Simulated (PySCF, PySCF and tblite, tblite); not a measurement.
# C₉H₉F₃: conformers and averaged spectra, part 2 of 3

PySCF and tblite. Atoms count from 0. Earlier steps stand in the parts before.

## 3. GFN2-xTB relaxation, conformer 3

The job: settings as JSON, then the geometry in Å.

```
{"job": {"xc": "GFN2-xTB", "basis": "xTB", "kind": "relax"}, "charge": 0, "multiplicity": 1}
C     -3.131600     1.667100     0.020000
C     -2.263400     0.921100    -0.302400
C     -1.166300    -0.011000    -0.683500
C     -1.725000    -1.404900    -0.945900
C     -0.066800     0.012500     0.363000
C     -0.368800    -0.592000     1.701400
C      1.117000     0.506400     0.079500
C      2.297500     0.998800    -0.182700
C      3.325500     0.363200    -1.053300
F      2.840900     0.077100    -2.287200
F      4.383300     1.187300    -1.226800
F      3.793300    -0.792000    -0.526500
H     -3.926000     2.341100     0.309400
H     -0.761300     0.350000    -1.644400
H     -0.923400    -2.098000    -1.203100
H     -2.449000    -1.401600    -1.750000
H     -2.243200    -1.811000    -0.056800
H     -0.423600    -1.687300     1.629500
H      0.419000    -0.347000     2.437400
H     -1.304200    -0.215400     2.113700
H      2.567100     1.952400     0.252100
```

Log:

```text
step      E/eV     max force
  0   -1032.20630    1.828
  1   -1032.18935    4.719
  2   -1032.29770    0.699
  3   -1032.31087    0.918
  4   -1032.32339    0.494
  5   -1032.33387    0.282
  6   -1032.34162    0.278
  7   -1032.35072    0.306
  8   -1032.35900    0.295
  9   -1032.36642    0.187
 10   -1032.37074    0.115
 11   -1032.37380    0.146
 12   -1032.37729    0.188
 13   -1032.38177    0.183
 14   -1032.38645    0.164
 15   -1032.39074    0.139
 16   -1032.39506    0.162
 17   -1032.39982    0.211
 18   -1032.40438    0.181
 19   -1032.40802    0.104
 20   -1032.41069    0.118
 21   -1032.41297    0.109
 22   -1032.41503    0.114
 23   -1032.41658    0.075
 24   -1032.41772    0.065
 25   -1032.41867    0.067
 26   -1032.41939    0.063
 27   -1032.41984    0.054
 28   -1032.42016    0.046
 29   -1032.42052    0.047
 30   -1032.42095    0.067
 31   -1032.42136    0.057
 32   -1032.42170    0.050
 33   -1032.42208    0.053
 34   -1032.42263    0.071
 35   -1032.42336    0.087
 36   -1032.42407    0.063
 37   -1032.42460    0.047
 38   -1032.42501    0.050
 39   -1032.42544    0.059
 40   -1032.42587    0.050
 41   -1032.42622    0.039
 42   -1032.42622    0.039
 43   -1032.42636    0.035
 44   -1032.42655    0.197
 45   -1032.42667    0.140
 46   -1032.42680    0.047
 47   -1032.42684    0.060
 48   -1032.42694    0.039
 49   -1032.42715    0.021
 50   -1032.42720    0.020
 51   -1032.42730    0.017
 52   -1032.42737    0.021
 53   -1032.42747    0.025
 54   -1032.42756    0.022
 55   -1032.42765    0.029
 56   -1032.42775    0.032
 57   -1032.42789    0.028
 58   -1032.42806    0.029
 59   -1032.42824    0.026
 60   -1032.42839    0.032
 61   -1032.42854    0.036
 62   -1032.42871    0.030
 63   -1032.42885    0.022
 64   -1032.42896    0.022
 65   -1032.42903    0.022
 66   -1032.42911    0.023
 67   -1032.42919    0.025
 68   -1032.42928    0.021
 69   -1032.42934    0.018
 70   -1032.42941    0.020
 71   -1032.42949    0.022
 72   -1032.42960    0.027
 73   -1032.42972    0.025
 74   -1032.42986    0.032
 75   -1032.43003    0.035
 76   -1032.43023    0.032
 77   -1032.43043    0.036
 78   -1032.43060    0.027
 79   -1032.43072    0.022
 80   -1032.43081    0.021
 81   -1032.43088    0.021
 82   -1032.43095    0.018
 83   -1032.43101    0.017
 84   -1032.43108    0.019
 85   -1032.43114    0.013
 86   -1032.43117    0.010
 87   -1032.43119    0.010
 88   -1032.43121    0.009
 89   -1032.43123    0.014
 90   -1032.43126    0.017
 91   -1032.43130    0.018
 92   -1032.43135    0.021
 93   -1032.43141    0.019
 94   -1032.43147    0.016
 95   -1032.43153    0.014
 96   -1032.43157    0.014
 97   -1032.43161    0.016
 98   -1032.43166    0.014
 99   -1032.43170    0.015
100   -1032.43174    0.016
101   -1032.43177    0.017
102   -1032.43182    0.018
103   -1032.43188    0.017
104   -1032.43195    0.018
105   -1032.43202    0.016
106   -1032.43207    0.015
107   -1032.43212    0.015
108   -1032.43218    0.028
109   -1032.43221    0.086
110   -1032.43229    0.023
111   -1032.43234    0.031
112   -1032.43241    0.034
113   -1032.43248    0.049
114   -1032.43258    0.037
115   -1032.43282    0.030
116   -1032.43289    0.022
117   -1032.43309    0.033
118   -1032.43327    0.049
119   -1032.43350    0.046
120   -1032.43373    0.041
121   -1032.43399    0.053
122   -1032.43413    0.057
123   -1032.43442    0.039
124   -1032.43456    0.024
125   -1032.43465    0.020
126   -1032.43471    0.021
127   -1032.43480    0.023
128   -1032.43485    0.018
129   -1032.43488    0.011
130   -1032.43490    0.009
131   -1032.43492    0.011
132   -1032.43495    0.013
133   -1032.43497    0.012
134   -1032.43500    0.014
135   -1032.43504    0.015
136   -1032.43510    0.018
137   -1032.43519    0.023
138   -1032.43529    0.024
139   -1032.43538    0.022
140   -1032.43546    0.027
141   -1032.43553    0.039
142   -1032.43560    0.027
143   -1032.43570    0.022
144   -1032.43575    0.018
145   -1032.43585    0.014
146   -1032.43589    0.010
147   -1032.43592    0.012
148   -1032.43594    0.010
149   -1032.43596    0.015
150   -1032.43599    0.013
151   -1032.43602    0.010
152   -1032.43604    0.010
153   -1032.43607    0.014
154   -1032.43611    0.019
155   -1032.43616    0.022
156   -1032.43621    0.016
157   -1032.43625    0.015
158   -1032.43629    0.016
159   -1032.43632    0.014
160   -1032.43635    0.014
161   -1032.43639    0.015
162   -1032.43644    0.014
163   -1032.43650    0.020
164   -1032.43657    0.022
165   -1032.43663    0.018
166   -1032.43669    0.018
167   -1032.43676    0.030
168   -1032.43682    0.038
169   -1032.43692    0.030
170   -1032.43702    0.021
171   -1032.43709    0.020
172   -1032.43720    0.028
173   -1032.43729    0.096
174   -1032.43741    0.025
175   -1032.43743    0.066
176   -1032.43759    0.065
177   -1032.43771    0.039
178   -1032.43789    0.049
179   -1032.43809    0.050
180   -1032.43851    0.079
181   -1032.43797    0.197
182   -1032.43898    0.041
183   -1032.43926    0.030
184   -1032.42719    0.613
185   -1032.43964    0.030
186   -1032.43987    0.027
187   -1032.43850    0.282
188   -1032.44041    0.027
189   -1032.44073    0.027
190   -1032.43814    0.336
191   -1032.44109    0.026
192   -1032.44133    0.034
193   -1032.44104    0.214
194   -1032.44188    0.046
195   -1032.44209    0.052
196   -1032.44249    0.093
197   -1032.44269    0.051
198   -1032.44287    0.022
199   -1032.44295    0.023
200   -1032.44312    0.020
201   -1032.44329    0.023
202   -1032.44358    0.028
203   -1032.44385    0.038
204   -1032.44414    0.040
205   -1032.44437    0.049
206   -1032.44459    0.029
207   -1032.44476    0.030
208   -1032.44497    0.032
209   -1032.44518    0.035
210   -1032.44540    0.029
211   -1032.44560    0.029
212   -1032.44575    0.027
213   -1032.44586    0.024
214   -1032.44593    0.017
215   -1032.44597    0.026
216   -1032.44601    0.018
217   -1032.44606    0.014
218   -1032.44610    0.014
219   -1032.44615    0.016
220   -1032.44622    0.021
221   -1032.44632    0.022
222   -1032.44645    0.028
223   -1032.44660    0.036
224   -1032.44679    0.033
225   -1032.44700    0.030
226   -1032.44719    0.023
227   -1032.44734    0.033
228   -1032.44734    0.050
229   -1032.44752    0.026
230   -1032.44759    0.026
231   -1032.44771    0.023
232   -1032.44776    0.015
233   -1032.44782    0.016
234   -1032.44787    0.012
235   -1032.44792    0.018
236   -1032.44796    0.050
237   -1032.44800    0.027
238   -1032.44804    0.020
239   -1032.44807    0.014
240   -1032.44811    0.015
241   -1032.44814    0.028
242   -1032.44818    0.021
243   -1032.44825    0.012
244   -1032.44829    0.014
245   -1032.44834    0.017
246   -1032.44839    0.017
247   -1032.44846    0.016
248   -1032.44853    0.020
249   -1032.44861    0.021
250   -1032.44870    0.020
251   -1032.44882    0.016
252   -1032.44889    0.014
253   -1032.44898    0.017
254   -1032.44902    0.016
255   -1032.44906    0.011
256   -1032.44909    0.016
257   -1032.44911    0.029
258   -1032.44915    0.012
259   -1032.44917    0.009
260   -1032.44919    0.008
261   -1032.44921    0.011
262   -1032.44924    0.012
263   -1032.44926    0.011
264   -1032.44928    0.010
265   -1032.44931    0.011
266   -1032.44933    0.012
267   -1032.44936    0.011
268   -1032.44937    0.014
269   -1032.44938    0.009
270   -1032.44940    0.008
271   -1032.44941    0.007
272   -1032.44942    0.008
273   -1032.44943    0.007
274   -1032.44943    0.006
275   -1032.44944    0.005
276   -1032.44945    0.005
277   -1032.44945    0.004
278   -1032.44946    0.005
279   -1032.44946    0.005
280   -1032.44947    0.005
281   -1032.44947    0.006
282   -1032.44948    0.005
283   -1032.44948    0.004
284   -1032.44948    0.005
285   -1032.44949    0.004
286   -1032.44949    0.004
```

Gain 0.243 eV; displacement 0.55 Å root mean square.

## 4. Shieldings, conformer 1: PBE0/pcSseg-1

The job: settings as JSON, then the geometry in Å.

```
{"job": {"xc": "PBE0", "basis": "pcSseg-1", "kind": "nmr", "pop": true}, "charge": 0, "multiplicity": 1}
C     -3.054308    -0.560501    -1.752705
C     -2.335615    -0.323283    -0.825943
C     -1.437632    -0.033857     0.280561
C     -1.269038     1.476887     0.448883
C     -0.121239    -0.749367     0.028985
C     -0.148699    -2.244556     0.145156
C      0.951009    -0.099203    -0.298008
C      2.033158     0.572875    -0.561450
C      2.949403     1.046722     0.523523
F      2.385845     1.020864     1.740818
F      4.071736     0.303093     0.611724
F      3.361294     2.310781     0.318602
H     -3.698004    -0.760831    -2.556416
H     -1.874373    -0.455224     1.195347
H     -0.583216     1.686898     1.266495
H     -2.230241     1.937053     0.666212
H     -0.872041     1.918104    -0.462530
H     -0.364270    -2.529266     1.174565
H     -0.935996    -2.645158    -0.491956
H      0.804633    -2.676376    -0.146034
H      2.358676     0.821291    -1.560789
```

Log:

```text
coarse grid: 18616 points
cycle   1  E = -646.7601692117  dE =  1.893e+00  |g| = 9.560e-01  |ddm| = 4.481e+00
cycle   2  E = -646.6249505592  dE =  1.352e-01  |g| = 1.367e+00  |ddm| = 1.521e+00
cycle   3  E = -646.9263340113  dE = -3.014e-01  |g| = 1.288e-01  |ddm| = 8.650e-01
cycle   4  E = -646.9292040305  dE = -2.870e-03  |g| = 6.331e-02  |ddm| = 1.561e-01
cycle   5  E = -646.9300425289  dE = -8.385e-04  |g| = 2.465e-02  |ddm| = 7.287e-02
cycle   6  E = -646.9301873727  dE = -1.448e-04  |g| = 7.268e-03  |ddm| = 2.834e-02
cycle   7  E = -646.9301982735  dE = -1.090e-05  |g| = 2.719e-03  |ddm| = 6.701e-03
cycle   8  E = -646.9302000344  dE = -1.761e-06  |g| = 3.774e-04  |ddm| = 2.334e-03
final grid: 184032 points
cycle   9  E = -647.0237168603  dE = -7.185e-05  |g| = 8.760e-03  |ddm| = 7.204e-02
cycle  10  E = -647.0237114822  dE =  5.378e-06  |g| = 1.052e-02  |ddm| = 1.795e-02
cycle  11  E = -647.0237344330  dE = -2.295e-05  |g| = 1.840e-03  |ddm| = 9.515e-03
cycle  12  E = -647.0237350839  dE = -6.509e-07  |g| = 6.956e-04  |ddm| = 1.756e-03
cycle  13  E = -647.0237351934  dE = -1.094e-07  |g| = 2.092e-04  |ddm| = 6.359e-04
cycle  14  E = -647.0237352020  dE = -8.594e-09  |g| = 3.657e-05  |ddm| = 1.737e-04
cycle  15  E = -647.0237352022  dE = -2.585e-10  |g| = 1.175e-05  |ddm| = 3.770e-05
converged SCF energy = -647.0237352022

GIAO shielding tensors (ppm)
atom      isotropic    diamagn.    paramagn.     s11        s22        s33       span
  0 C      110.729     257.865    -147.136     39.839     43.374    248.976    209.137
  1 C       96.282     266.847    -170.565     -6.901     -1.121    296.868    303.769
  2 C      155.354     240.956     -85.602    145.812    157.659    162.592     16.780
  3 C      165.167     247.373     -82.206    150.671    161.324    183.506     32.835
  4 C       68.697     263.577    -194.880    -16.893     75.000    147.984    164.877
  5 C      165.944     244.304     -78.359    154.534    159.241    184.057     29.523
  6 C      -29.292     261.767    -291.059    -65.000    -14.896     -7.979     57.020
  7 C       93.263     261.986    -168.723     19.500    116.976    143.313    123.813
  8 C       53.842     245.354    -191.512     51.658     52.407     57.461      5.803
  9 F      257.549     479.173    -221.624    173.790    256.632    342.224    168.434
 10 F      236.311     469.880    -233.569    149.404    228.126    331.403    181.999
 11 F      244.910     470.166    -225.256    162.614    235.126    336.990    174.377
 12 H       30.145      34.593      -4.448     24.844     25.005     40.587     15.743
 13 H       28.835      29.516      -0.681     26.109     26.680     33.715      7.606
 14 H       30.416      31.416      -1.000     25.426     29.090     36.732     11.305
 15 H       30.176      28.172       2.004     25.493     28.214     36.820     11.327
 16 H       30.227      30.822      -0.596     26.913     29.255     34.513      7.601
 17 H       29.847      28.656       1.191     26.181     27.370     35.990      9.809
 18 H       29.234      28.363       0.871     24.121     29.222     34.359     10.237
 19 H       29.624      29.520       0.105     25.007     28.386     35.480     10.474
 20 H       26.114      30.619      -4.505     23.261     27.121     27.960      4.698
```

Run time: 57 s. Hardware: 1 thread of Arm Neoverse V2, shared host; peak memory 1.1 GiB.

In short: HOMO -7.77 eV, LUMO -0.55 eV; dipole 2.79 D.

Orbitals, density, ELF and potential are computed afterwards from the orbital file.

Frontier orbitals at PBE0/pcSseg-1, with the share of their density that lies nearest to each atom:

```
orbital  energy (eV)                                   lies on
   HOMO        -7.77  C4, C6 about 26 % each; C0 15 %; C1 11 %
   LUMO        -0.55                 C6 35 %; C7 24 %; H20 6 %
```

ELF in a plane through or near 7 of the atoms.

Ten even steps from ' ' (0.00) to '@' (1.00):
```
                                                        
                                                        
                                                        
                                                        
                          ==**--                        
            ....        ::%%@@%%::                      
        ::==**++..      ::@@@@@@==    ..--::            
      ..**%%##%%..  ....  ==%%**..  ==****++--..        
      ..**%%**##::--++**::    ::--**==**%%##==..        
          ..++..##%%**%%**==::--++%%==::%%##++::        
      ..==++**==%%##****++##****::==**##%%##==..        
      ::##%%++++::==####--%%==++::  ::==++++::          
      ..++##%%**  ..++++::::++**--==..  ....            
        ..::==::    ..    --++++@@@@@@::                
                        ##@@@@##%%@@@@##                
                        @@@@@@##==%%%%--                
                        ##@@@@==                        
                                                        
                                                        
                                                        
```
The map spans 13.6 Å across and 10.8 Å up, centred on the molecule. Atoms in the plane (x, y in Å): C1 (2.4, 0.4), C6 (-0.8, -0.4), C8 (-3.2, 0.1), F10 (-4.0, -0.9), F11 (-3.9, 1.2), H16 (0.3, 2.1), H18 (1.7, -2.2).

On the surface of density 0.002 e/bohr³ the electrostatic potential runs from -0.73 V near F10 to 1.42 V near H12.

## 5. Shieldings, conformer 2: PBE0/pcSseg-1

The job: settings as JSON, then the geometry in Å.

```
{"job": {"xc": "PBE0", "basis": "pcSseg-1", "kind": "nmr", "pop": false}, "charge": 0, "multiplicity": 1}
C     -2.058356     2.518493     0.023039
C     -1.828821     1.349565     0.133503
C     -1.521960    -0.065868     0.265024
C     -1.167857    -0.394574     1.716050
C     -0.404093    -0.403240    -0.707070
C     -0.735995    -0.282862    -2.164884
C      0.765330    -0.774499    -0.290150
C      1.945458    -1.117175     0.136119
C      3.010776    -0.105629     0.422379
F      4.197015    -0.459025    -0.106466
F      2.728453     1.116113    -0.048219
F      3.228831     0.039783     1.747043
H     -2.269151     3.542312    -0.063529
H     -2.410487    -0.638443    -0.033735
H     -0.942932    -1.453929     1.817989
H     -2.001814    -0.145558     2.368247
H     -0.299369     0.178485     2.032318
H      0.143070    -0.452707    -2.779899
H     -1.502223    -1.010050    -2.432788
H     -1.126947     0.713640    -2.364357
H      2.242151    -2.137891     0.328914
```

Log:

```text
coarse grid: 18616 points
cycle   1  E = -646.7589698377  dE =  1.896e+00  |g| = 9.569e-01  |ddm| = 4.498e+00
cycle   2  E = -646.6235249400  dE =  1.354e-01  |g| = 1.369e+00  |ddm| = 1.559e+00
cycle   3  E = -646.9256198365  dE = -3.021e-01  |g| = 1.293e-01  |ddm| = 8.795e-01
cycle   4  E = -646.9285481726  dE = -2.928e-03  |g| = 6.241e-02  |ddm| = 1.618e-01
cycle   5  E = -646.9293693005  dE = -8.211e-04  |g| = 2.353e-02  |ddm| = 7.192e-02
cycle   6  E = -646.9295015752  dE = -1.323e-04  |g| = 6.642e-03  |ddm| = 2.790e-02
cycle   7  E = -646.9295101587  dE = -8.583e-06  |g| = 2.916e-03  |ddm| = 6.455e-03
final grid: 184032 points
cycle   8  E = -647.0233881183  dE = -6.149e-05  |g| = 1.056e-02  |ddm| = 6.964e-02
cycle   9  E = -647.0233350541  dE =  5.306e-05  |g| = 1.833e-02  |ddm| = 2.309e-02
cycle  10  E = -647.0234125762  dE = -7.752e-05  |g| = 3.554e-03  |ddm| = 1.491e-02
cycle  11  E = -647.0234155374  dE = -2.961e-06  |g| = 5.799e-04  |ddm| = 2.723e-03
cycle  12  E = -647.0234155912  dE = -5.375e-08  |g| = 2.247e-04  |ddm| = 5.949e-04
cycle  13  E = -647.0234156009  dE = -9.686e-09  |g| = 7.420e-05  |ddm| = 2.797e-04
cycle  14  E = -647.0234156022  dE = -1.331e-09  |g| = 1.684e-05  |ddm| = 8.274e-05
cycle  15  E = -647.0234156023  dE = -6.048e-11  |g| = 3.908e-06  |ddm| = 1.640e-05
converged SCF energy = -647.0234156023

GIAO shielding tensors (ppm)
atom      isotropic    diamagn.    paramagn.     s11        s22        s33       span
  0 C      109.819     258.784    -148.965     38.871     42.382    248.205    209.334
  1 C       96.901     267.768    -170.867     -6.291      0.692    296.304    302.595
  2 C      155.245     243.079     -87.833    146.189    157.026    162.521     16.332
  3 C      165.081     247.322     -82.240    151.749    160.260    183.235     31.487
  4 C       69.173     264.906    -195.733    -15.603     75.563    147.561    163.164
  5 C      165.931     244.033     -78.101    153.824    159.774    184.196     30.373
  6 C      -28.588     261.562    -290.150    -64.680    -14.876     -6.208     58.472
  7 C       93.221     263.530    -170.309     19.495    116.810    143.359    123.863
  8 C       53.717     244.423    -190.706     51.251     52.384     57.516      6.266
  9 F      244.318     468.788    -224.470    161.229    234.756    336.970    175.741
 10 F      257.164     479.994    -222.830    172.497    258.708    340.288    167.791
 11 F      237.616     473.009    -235.392    149.741    229.255    333.854    184.113
 12 H       30.092      35.076      -4.984     24.855     24.973     40.447     15.593
 13 H       28.829      29.272      -0.442     25.685     26.562     34.240      8.555
 14 H       30.562      30.788      -0.226     26.261     28.482     36.945     10.684
 15 H       30.143      28.115       2.027     25.541     28.119     36.767     11.226
 16 H       30.175      31.060      -0.884     26.267     29.447     34.812      8.546
 17 H       29.631      29.501       0.130     24.892     28.576     35.425     10.533
 18 H       29.944      27.836       2.107     25.904     27.422     36.505     10.602
 19 H       29.084      29.036       0.047     24.265     29.226     33.760      9.495
 20 H       26.127      30.145      -4.018     23.303     27.083     27.994      4.691
```

Run time: 46 s. Hardware: 1 thread of Arm Neoverse V2, shared host; peak memory 1.2 GiB.

This run: HOMO -7.80 eV, LUMO -0.54 eV; dipole 3.24 D.

(Continued in part 3 of 3.)
